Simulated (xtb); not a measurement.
**A workflow on CH3BClI (SMILES CB(Cl)I)**

Wanted: a geometry optimisation (GFN2-xTB), then the harmonic vibrations, then vibrational wavenumbers of CH3BClI. 

The calculation is run with xtb 6.7.1.

## (1) The molecule

CH3BClI has 7 atoms, charge 0, and is taken as a singlet. SMILES: `CB(Cl)I`. The coordinates come from a PBE0-D4/def2-TZVP relaxation. The run starts from this shape.

Bond lengths: C1–B2 1.551 Å, B2–Cl3 1.742 Å, B2–I4 2.136 Å, C1–H5 1.091 Å, C1–H6 1.095 Å, C1–H7 1.095 Å. Angles: C1–B2–Cl3 122.3°, C1–B2–I4 119.9°, Cl3–B2–I4 117.9°, B2–C1–H5 113.0°, B2–C1–H6 110.1°, B2–C1–H7 109.8°, H5–C1–H6 109.1°, H5–C1–H7 109.0°, H6–C1–H7 105.6°.

## (2) A geometry optimisation at GFN2-xTB (run 1)

Input file start.xyz:

```xyz
7

C      0.10890000     0.76690000     0.04810000
B      0.01290000    -0.78100000     0.02410000
Cl     1.06860000    -1.79340000     0.97050000
I     -1.45600000    -1.73670000    -1.19790000
H      0.90620000     1.13480000     0.69480000
H      0.26440000     1.14930000    -0.96580000
H     -0.84390000     1.19220000     0.38060000
```

Started as:

```
$ xtb start.xyz --gfn 2 --opt vtight --chrg 0 > out.txt 2> xtb.err
```

The program printed:

```text
* xtb version 6.7.1
[...]
          :  # basis functions                  31          :
[...]
          :  # electrons                        24          :
[...]
          :  Hamiltonian                  GFN2-xTB          :
[...]
          :  net charge                          0          :
          :  unpaired electrons                  0          :
[...]
   *** convergence criteria satisfied after 16 iterations ***
[...]
   *** GEOMETRY OPTIMIZATION CONVERGED AFTER 10 ITERATIONS ***
[...]
   *** convergence criteria satisfied after 3 iterations ***
[...]
         ::                     SUMMARY                     ::
         :::::::::::::::::::::::::::::::::::::::::::::::::::::
         :: total energy             -13.328202936389 Eh    ::
         :: gradient norm              0.000024515516 Eh/a0 ::
         :: HOMO-LUMO gap              4.026858467696 eV    ::
         ::.................................................::
         :: SCC energy               -13.407649043296 Eh    ::
         :: -> isotropic ES            0.034103305971 Eh    ::
         :: -> anisotropic ES         -0.000961483196 Eh    ::
         :: -> anisotropic XC         -0.005364261742 Eh    ::
         :: -> dispersion             -0.004527092883 Eh    ::
         :: repulsion energy           0.079446106907 Eh    ::
         :: add. restraining           0.000000000000 Eh    ::
         :: total charge               0.000000000000 e     ::
         :::::::::::::::::::::::::::::::::::::::::::::::::::::
[...]
          | TOTAL ENERGY              -13.328202936389 Eh   |
          | GRADIENT NORM               0.000024515516 Eh/α |
          | HOMO-LUMO GAP               4.026858467696 eV   |
           -------------------------------------------------
[...]
```

Standard error:

```text
normal termination of xtb
```

It also wrote xtbopt.xyz:

```text
7
 energy: -13.328202936389 gnorm: 0.000024515516 xtb: 6.7.1
C            0.10590365296316        0.76085111038970        0.04687053953430
B            0.01505910359226       -0.81062844575645        0.02719854390538
Cl           1.05845921334410       -1.78219563567121        0.95872114084155
I           -1.45324005541520       -1.74130122648899       -1.19408825501596
H            0.89621635705520        1.14298506923189        0.68925240066555
H            0.27243235774420        1.15899916999189       -0.95523835695751
H           -0.83373062928373        1.20338995830317        0.38168398702669
```

Run time: 0.075 s. Hardware: 1 thread of Intel Xeon 6975P-C (Granite Rapids), shared host.

Steps, from the record of the run:

| step | energy from the first frame kept (eV) |
| --- | --- |
| 0 | 0.0000 |
| 1 | -0.0181 |
| 2 | -0.0225 |
| 3 | -0.0241 |
| 4 | -0.0248 |
| 5 | -0.0250 |
| 6 | -0.0250 |
| 7 | -0.0250 |
| 8 | -0.0250 |
| 9 | -0.0250 |

After the run. Bond lengths: C1–B2 1.574 Å, B2–Cl3 1.703 Å, B2–I4 2.125 Å, C1–H5 1.088 Å, C1–H6 1.091 Å, C1–H7 1.091 Å. Angles: C1–B2–Cl3 121.8°, C1–B2–I4 119.0°, Cl3–B2–I4 119.2°, B2–C1–H5 113.6°, B2–C1–H6 111.2°, B2–C1–H7 111.0°, H5–C1–H6 107.7°, H5–C1–H7 107.6°, H6–C1–H7 105.4°.

## (3) Vibrational wavenumbers at GFN2-xTB (run 2)

Input file mol.xyz:

```xyz
7
CH3BClI
C      0.10590400     0.76085100     0.04687100
B      0.01505900    -0.81062800     0.02719900
Cl     1.05845900    -1.78219600     0.95872100
I     -1.45324000    -1.74130100    -1.19408800
H      0.89621600     1.14298500     0.68925200
H      0.27243200     1.15899900    -0.95523800
H     -0.83373100     1.20339000     0.38168400
```

Started as:

```
$ xtb mol.xyz --hess > run.log 2> xtb.err
```

The program printed:

```text
* xtb version 6.7.1
[...]
          :  # basis functions                  31          :
[...]
          :  # electrons                        24          :
[...]
          :  Hamiltonian                  GFN2-xTB          :
[...]
          :  net charge                          0          :
          :  unpaired electrons                  0          :
[...]
   *** convergence criteria satisfied after 16 iterations ***
[...]
         ::                     SUMMARY                     ::
         :::::::::::::::::::::::::::::::::::::::::::::::::::::
         :: total energy             -13.328202936342 Eh    ::
         :: gradient norm              0.000024287960 Eh/a0 ::
         :: HOMO-LUMO gap              4.026880735846 eV    ::
         ::.................................................::
         :: SCC energy               -13.407649146480 Eh    ::
         :: -> isotropic ES            0.034103489590 Eh    ::
         :: -> anisotropic ES         -0.000961354025 Eh    ::
         :: -> anisotropic XC         -0.005363912556 Eh    ::
         :: -> dispersion             -0.004527094579 Eh    ::
         :: repulsion energy           0.079446210138 Eh    ::
         :: add. restraining           0.000000000000 Eh    ::
         :: total charge               0.000000000000 e     ::
         :::::::::::::::::::::::::::::::::::::::::::::::::::::
[...]
        12        2.0000           -0.4225384             -11.4979 (HOMO)
        13                         -0.2745546              -7.4710 (LUMO)
[...]
          | TOTAL ENERGY              -13.328202936432 Eh   |
          | TOTAL ENTHALPY            -13.280203993296 Eh   |
          | TOTAL FREE ENERGY         -13.318410784273 Eh   |
          | GRADIENT NORM               0.000024123286 Eh/α |
[...]
```

Standard error:

```text
normal termination of xtb
```

Wall time 0.12 s (1 thread of Intel Xeon 6975P-C (Granite Rapids), shared host).

## (4) Vibrational wavenumbers at GFN2-xTB (run 3)

Input file xtb.inp:

```
$thermo
   temp=50.0,100.0,200.0,300.0,400.0,500.0
   sthr=1
$end
```

Input file struc.xyz:

```xyz
7

C      0.105904     0.760851     0.046871
B      0.015059    -0.810628     0.027199
Cl     1.058459    -1.782196     0.958721
I     -1.453240    -1.741301    -1.194088
H      0.896216     1.142985     0.689252
H      0.272432     1.158999    -0.955238
H     -0.833731     1.203390     0.381684
```

Started as:

```
$ xtb struc.xyz -I xtb.inp --chrg 0 --hess | tee run.log
```

The program printed:

```text
* xtb version 6.7.1
[...]
          :  # basis functions                  31          :
[...]
          :  # electrons                        24          :
[...]
          :  Hamiltonian                  GFN2-xTB          :
[...]
          :  net charge                          0          :
          :  unpaired electrons                  0          :
[...]
   *** convergence criteria satisfied after 16 iterations ***
[...]
         ::                     SUMMARY                     ::
         :::::::::::::::::::::::::::::::::::::::::::::::::::::
         :: total energy             -13.328202936342 Eh    ::
         :: gradient norm              0.000024287960 Eh/a0 ::
         :: HOMO-LUMO gap              4.026880735846 eV    ::
         ::.................................................::
         :: SCC energy               -13.407649146480 Eh    ::
         :: -> isotropic ES            0.034103489590 Eh    ::
         :: -> anisotropic ES         -0.000961354025 Eh    ::
         :: -> anisotropic XC         -0.005363912556 Eh    ::
         :: -> dispersion             -0.004527094579 Eh    ::
         :: repulsion energy           0.079446210138 Eh    ::
         :: add. restraining           0.000000000000 Eh    ::
         :: total charge               0.000000000000 e     ::
         :::::::::::::::::::::::::::::::::::::::::::::::::::::
[...]
        12        2.0000           -0.4225384             -11.4979 (HOMO)
        13                         -0.2745546              -7.4710 (LUMO)
[...]
          | TOTAL ENERGY              -13.328202936432 Eh   |
          | TOTAL ENTHALPY            -13.273262717009 Eh   |
          | TOTAL FREE ENERGY         -13.346372432228 Eh   |
          | GRADIENT NORM               0.000024123286 Eh/α |
[...]
```

Standard error:

```text
normal termination of xtb
```

Wall time 0.12 s (1 thread of Intel Xeon 6975P-C (Granite Rapids), shared host).

## (5) Summary of results

| quantity | value |
| --- | --- |
| run 1, GFN2-xTB: total energy at the end | -13.32820 Eh |
| run 1, GFN2-xTB: dipole moment | 4.15 D |
| run 1, GFN2-xTB: HOMO energy | -11.50 eV |
| run 1, GFN2-xTB: LUMO energy | -7.47 eV |
| run 1, GFN2-xTB: HOMO–LUMO gap | 4.03 eV |
| run 1, GFN2-xTB: dispersion energy | -11.89 kJ/mol |
| run 1, GFN2-xTB: mean polarisability (D4 model) | 70.4 bohr³ |
| run 2, GFN2-xTB: lowest harmonic wavenumber | 63 cm⁻¹ |
| run 2, GFN2-xTB: highest harmonic wavenumber | 3040 cm⁻¹ |
| run 2, GFN2-xTB: zero-point energy | 108.7 kJ/mol |

In words: The optimisation (run 1, GFN2-xTB) took 10 steps and changed the energy by -0.025 eV. All 15 modes (run 2, GFN2-xTB) are real, so the shape is a minimum at this level. All 15 modes (run 3, GFN2-xTB) are real, so the shape is a minimum at this level.
